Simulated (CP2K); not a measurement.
# C2H8O2Si (Si(OH)2Me2): GFN2-xTB, part 2 of 2

CP2K 2026.2. Earlier steps stand in the parts before.

## 3. The doublet anion

mol.inp

```
&GLOBAL
    PROJECT_NAME mol
    RUN_TYPE ENERGY_FORCE
    PRINT_LEVEL MEDIUM
&END GLOBAL
&FORCE_EVAL
    METHOD QUICKSTEP
    &DFT
        CHARGE -1
        MULTIPLICITY 2
        SPIN_POLARIZED T
        # Quickstep
        &QS
            METHOD XTB
            EPS_DEFAULT 1.0E-10
            &XTB
                GFN_TYPE TBLITE
                &TBLITE
                    METHOD GFN2
                &END TBLITE
                CHECK_ATOMIC_CHARGES F
            &END XTB
        &END QS
        &POISSON
            PERIODIC NONE
            POISSON_SOLVER ANALYTIC
        &END POISSON
        &SCF
            SCF_GUESS ATOMIC
            EPS_SCF 1.0E-07
            MAX_SCF 150
            ADDED_MOS 2
            &DIAGONALIZATION
                ALGORITHM STANDARD
            &END DIAGONALIZATION
            &MIXING
                METHOD DIRECT_P_MIXING
                ALPHA 0.4
            &END MIXING
        &END SCF
        &PRINT
            &MOMENTS
                PERIODIC F
                REFERENCE COM
                MAX_MOMENT 1
            &END MOMENTS
            &MO ON
                ENERGIES T
                OCCUPATION_NUMBERS T
                NDIGITS 6
                &EACH
                    QS_SCF 0
                &END EACH
                ADD_LAST NUMERIC
            &END MO
            &HIRSHFELD OFF
            &END HIRSHFELD
        &END PRINT
    &END DFT
    &SUBSYS
        &CELL
            ABC [angstrom] 20.1 20.9 19.9
            PERIODIC NONE
        &END CELL
        &COORD
            Si     0.293500    -0.000330     0.204170
            O      0.277730    -0.097520     1.840050
            H      0.602470     0.619950     2.377920
            O      1.826640     0.094110    -0.367180
            H      2.443820    -0.616830    -0.214980
            C     -0.508000     1.588690    -0.446710
            H      0.070880     2.463230    -0.165580
            H     -1.511800     1.712630    -0.052590
            H     -0.576880     1.580970    -1.528530
            C     -0.591950    -1.588780    -0.329870
            H     -1.641960    -1.564960    -0.061030
            H     -0.155260    -2.460200     0.148440
            H     -0.529190    -1.730960    -1.404110
        &END COORD
        &TOPOLOGY
            &CENTER_COORDINATES
            &END CENTER_COORDINATES
        &END TOPOLOGY
    &END SUBSYS
    # extra output
    &PRINT
        &FORCES ON
        &END FORCES
    &END PRINT
&END FORCE_EVAL
```

Started as:

```bash
OMP_NUM_THREADS=1 cp2k.psmp mol.inp > mol.out
```

Output:

```text
CP2K| version string:                                       CP2K version 2026.2
 CP2K| Input file name                                                   mol.inp

 GLOBAL| Basis set file name                                           BASIS_SET
 GLOBAL| Potential file name                                           POTENTIAL
 GLOBAL| Coordinate file name                                      __STD_INPUT__
 GLOBAL| Method name                                                        CP2K
 GLOBAL| Project name                                                        mol
 GLOBAL| Run type                                                   ENERGY_FORCE
 GLOBAL| FFT library                                                       FFTW3
 GLOBAL| Diagonalization library                                       ScaLAPACK
 GLOBAL| Global print level                                               MEDIUM
 GLOBAL| Total number of message passing processes                             1
 GLOBAL| Number of threads for this process                                    1
 GLOBAL| CPU model name                                                  UNKNOWN

 CELL| Volume [angstrom^3]:                                          8359.791000
 CELL| Vector a [angstrom]:      20.100     0.000     0.000   |a| =    20.100000
 CELL| Vector b [angstrom]:       0.000    20.900     0.000   |b| =    20.900000
 CELL| Vector c [angstrom]:       0.000     0.000    19.900   |c| =    19.900000
 CELL| Angle (b,c), alpha [degree]:                                    90.000000
 CELL| Angle (a,c), beta  [degree]:                                    90.000000
 CELL| Angle (a,b), gamma [degree]:                                    90.000000
 CELL| Numerically orthorhombic:                                             YES
 CELL| Periodicity                                                          NONE

 GENERATE|  Preliminary Number of Bonds generated:                             0
 GENERATE|  Achieved consistency in connectivity generation.

                  #####   #####        #     #   #     #       #
                 #     # #     #      #    ##### #     #   # #####  ####
                 #     # #           #       #   ###   #       #   #    #
                 #     #  #####     #        #   #  #  #   #   #   ######
                 #   # #       #   #         #   #   # #   #   #   #
                 #    #  #     #  #          #   #  #  # # #   #    #   #
                  #### #  #####  #           #   ###   ##  #   #     ###

                                   GFN2-xTB
                                 Version 0.0

 xTB| Parameter file                                             xTB1_parameters
 xTB| Basis expansion STO-NG                                                   6
 xTB| Basis expansion STO-NG for Hydrogen                                      4
 xTB| Repulsive pair potential accuracy                               0.1000E-09
 xTB| Repulsive enhancement factor                                      0.000000
 xTB| Halogen interaction potential                                            T
 xTB| Halogen interaction potential cutoff radius                         20.000
 xTB| Nonbonded interactions                                                   F
 xTB| vdW potential type:                                              DFTD3(BJ)
 xTB| D3 Dispersion: Parameter                                         dftd3.dat
 xTB| Huckel constants ks kp kd                        1.850     2.250     2.000
 xTB| Huckel constants ksp k2sh                                  2.080     2.850
 xTB| Mataga-Nishimoto exponent                                            2.000
 xTB| Repulsion potential exponent                                         1.500
 xTB| Coordination number scaling kcn(s) kcn(p) kc     0.006    -0.003    -0.005
 xTB| Electronegativity scaling                                           -0.007
 xTB| Halogen potential scaling kxr kx2                          1.300     0.440
 xTB| SCC mixer:                                                       AUTO
 xTB| tblite accuracy:                                                 1.000E+00
 xTB| tblite SCC mixer damping:                                            0.400
 xTB| tblite SCC mixer iterations:                                           250
 xTB| tblite SCC mixer memory:                                               250
 xTB| tblite SCC mixer solver:                                         GVD
 xTB| tblite SCC mixer omega0:                                         1.000E-02
 xTB| tblite SCC mixer min weight:                                     1.000E+00
 xTB| tblite SCC mixer max weight:                                     1.000E+05
 xTB| tblite SCC mixer weight factor:                                  1.000E-02

 ATOMIC KIND INFORMATION

  1. Atomic kind: Si                                    Number of atoms:       1

     Orbital Basis Set                                                 Si_STO-4G

       Number of orbital shell sets:                                           3
       Number of orbital shells:                                               3
       Number of primitive Cartesian functions:                               11
       Number of Cartesian basis functions:                                   10
       Number of spherical basis functions:                                    9
       Norm type:                                                              3

     AE Potential information for                                        Silicon
       Gaussian exponent of the core charge distribution:               1.623245
       Electronic configuration (s p d ...):                       2   2   0   0

[... 124 lines left out ...]
  Step     Update method      Time    Convergence         Total energy    Change
[... 21 lines left out ...]
  *** SCF run converged in    19 steps ***

  Core Hamiltonian energy:                                    -18.65597317873835
  Repulsive potential energy:                                   0.18959005793720
  Electrostatic energy:                                         0.19033615633886
  Self-consistent dispersion energy:                           -0.00833665859309
  Non-self consistent dispersion energy:                        0.00001857159800
  Correction for halogen bonding:                               0.00000000000000
  Electronic entropic energy:                                  -0.00000064914558
  Fermi energy:                                                 0.13403043855034

  Total energy:                                               -18.29037541044038
  Total energy (extrapolated to T->0):                        -18.29037508586759

 MULLIKEN POPULATION ANALYSIS

 # Atom  Element  Kind  Atomic population (alpha,beta)   Net charge  Spin moment
      1   Si         1           2.321905     1.363783     0.314312     0.958121
      2   O          2           3.263931     3.262609    -0.526540     0.001322
      4   O          2           3.277245     3.285328    -0.562573    -0.008083
[... 9 lines of this table left out ...]
     10   C          4           2.072768     2.101521    -0.174289    -0.028753
 # Total charge and spin        16.999988    16.000012    -1.000000

 TB_DIPOLE| Dipole type                                             non-periodic
 TB_DIPOLE| Ref. Point [Bohr]      18.79571946      19.74352353      18.39109063
 TB_DIPOLE| Moment [a.u.]           0.55300345      -0.05276454       0.36551498
 TB_DIPOLE| Moment [Debye]          1.40559443      -0.13411406       0.92904633
 TB_DIPOLE| Derivative [a.u.]       0.00000000       0.00000000       0.00000000

 MO| ALPHA EIGENVALUES AND OCCUPATION NUMBERS
 MO|
 MO|  Index      Eigenvalue [a.u.]        Eigenvalue [eV]             Occupation
 MO|      1              -0.533357             -14.513396               1.000000
 MO|      2              -0.461760             -12.565121               1.000000
 MO|      3              -0.422477             -11.496195               1.000000
[... 29 lines of this table left out ...]
 MO|     33               1.076166              29.283968               0.000000
 MO| Sum:                                                              16.999988
 MO| E(Fermi):            0.134030 a.u.          3.647154 eV

 MO| BETA EIGENVALUES AND OCCUPATION NUMBERS
 MO|
 MO|  Index      Eigenvalue [a.u.]        Eigenvalue [eV]             Occupation
 MO|      1              -0.523145             -14.235502               1.000000
 MO|      2              -0.460960             -12.543369               1.000000
 MO|      3              -0.419718             -11.421096               1.000000
[... 14 lines of this table left out ...]
 MO|     18               0.165055               4.491379               0.000000
 MO| Sum:                                                              16.000012
 MO| E(Fermi):            0.134030 a.u.          3.647154 eV

 ENERGY| Total FORCE_EVAL ( QS ) energy [hartree]            -18.290375410440383

 FORCES| Atomic forces [hartree/bohr]
 FORCES|   Atom     x               y               z               |f|
 FORCES|      1 -4.03856877E-02 -2.83238881E-02 -1.01655770E-01   1.12991778E-01
 FORCES|      2  1.97008544E-03 -2.65962667E-03  4.04865137E-02   4.06215785E-02
 FORCES|      3  4.72874897E-03  1.38441703E-02  2.03394625E-02   2.50542582E-02
[... 10 lines of this table left out ...]
 FORCES| Sum     3.12250226E-17 -3.20923843E-17 -6.07153217E-17
 FORCES| Total atomic force                                       7.54405292E-17

 MEMORY| Estimated peak process memory [MiB]                                 140

 -------------------------------------------------------------------------------
 ----                             MULTIGRID INFO                            ----
 -------------------------------------------------------------------------------
 total grid count     :           930              cutoff [a.u.]            1.00

 -------------------------------------------------------------------------------
 -                                                                             -
 -                                T I M I N G                                  -
 -                                                                             -
 -------------------------------------------------------------------------------
 SUBROUTINE                       CALLS  ASD         SELF TIME        TOTAL TIME
                                MAXIMUM       AVERAGE  MAXIMUM  AVERAGE  MAXIMUM
 CP2K                                 1  1.0    0.002    0.002    0.075    0.075
 qs_forces                            1  2.0    0.000    0.000    0.069    0.069
 qs_energies                          1  3.0    0.000    0.000    0.065    0.065
 scf_env_do_scf                       1  4.0    0.000    0.000    0.060    0.060
 scf_env_do_scf_inner_loop           19  5.0    0.008    0.008    0.060    0.060
 qs_scf_new_mos                      19  6.0    0.000    0.000    0.038    0.038
 cp_dbcsr_plus_fm_fm_t               42  7.9    0.000    0.000    0.021    0.021
 calculate_dm_sparse                 40  7.0    0.000    0.000    0.020    0.020
 dbcsr_multiply_generic              42  8.9    0.001    0.001    0.016    0.016
 rebuild_ks_matrix                   20  6.8    0.000    0.000    0.012    0.012
 build_tblite_ks_matrix              20  7.8    0.011    0.011    0.012    0.012
 qs_ks_update_qs_env                 19  6.0    0.000    0.000    0.011    0.011
 copy_dbcsr_to_fm                    76  7.4    0.000    0.000    0.009    0.009
 make_m2s                            84  9.9    0.001    0.001    0.008    0.008
 dbcsr_complete_redistribute        159  9.2    0.005    0.005    0.008    0.008
 -------------------------------------------------------------------------------

 -------------------------------------------------------------------------------
```

Wall time 0.28 s (1 thread of Arm Neoverse V2, shared host).

## 4. Outcome

This closing draws on all 2 parts.

Level: GFN2-xTB.

| quantity | value |
| --- | --- |
| singlet C2H8O2Si: total energy | -18.30310 Eh |
| singlet C2H8O2Si: dipole moment (from atomic charges alone) | 1.03 D |
| singlet C2H8O2Si: HOMO energy | -10.52 eV |
| singlet C2H8O2Si: LUMO energy | -2.72 eV |
| singlet C2H8O2Si: HOMO–LUMO gap | 7.80 eV |
| singlet C2H8O2Si: largest force on an atom | 0.014 eV/Å |
| doublet anion: total energy | -18.29038 Eh |
| doublet anion: HOMO energy (highest over α and β) | 3.38 eV |
| doublet anion: LUMO energy (lowest over α and β) | 3.93 eV |
| doublet anion: largest force on an atom | 5.810 eV/Å |
| vertical electron affinity (to the doublet anion) | -0.346 eV |

In words: The dipole (singlet C2H8O2Si) comes from point charges on the atoms alone, without atomic dipoles, so it is partial. The HOMO (doublet anion) lies at positive energy, 3.38 eV: the electron is unbound at this level or held by a compact basis; values depend on the basis.
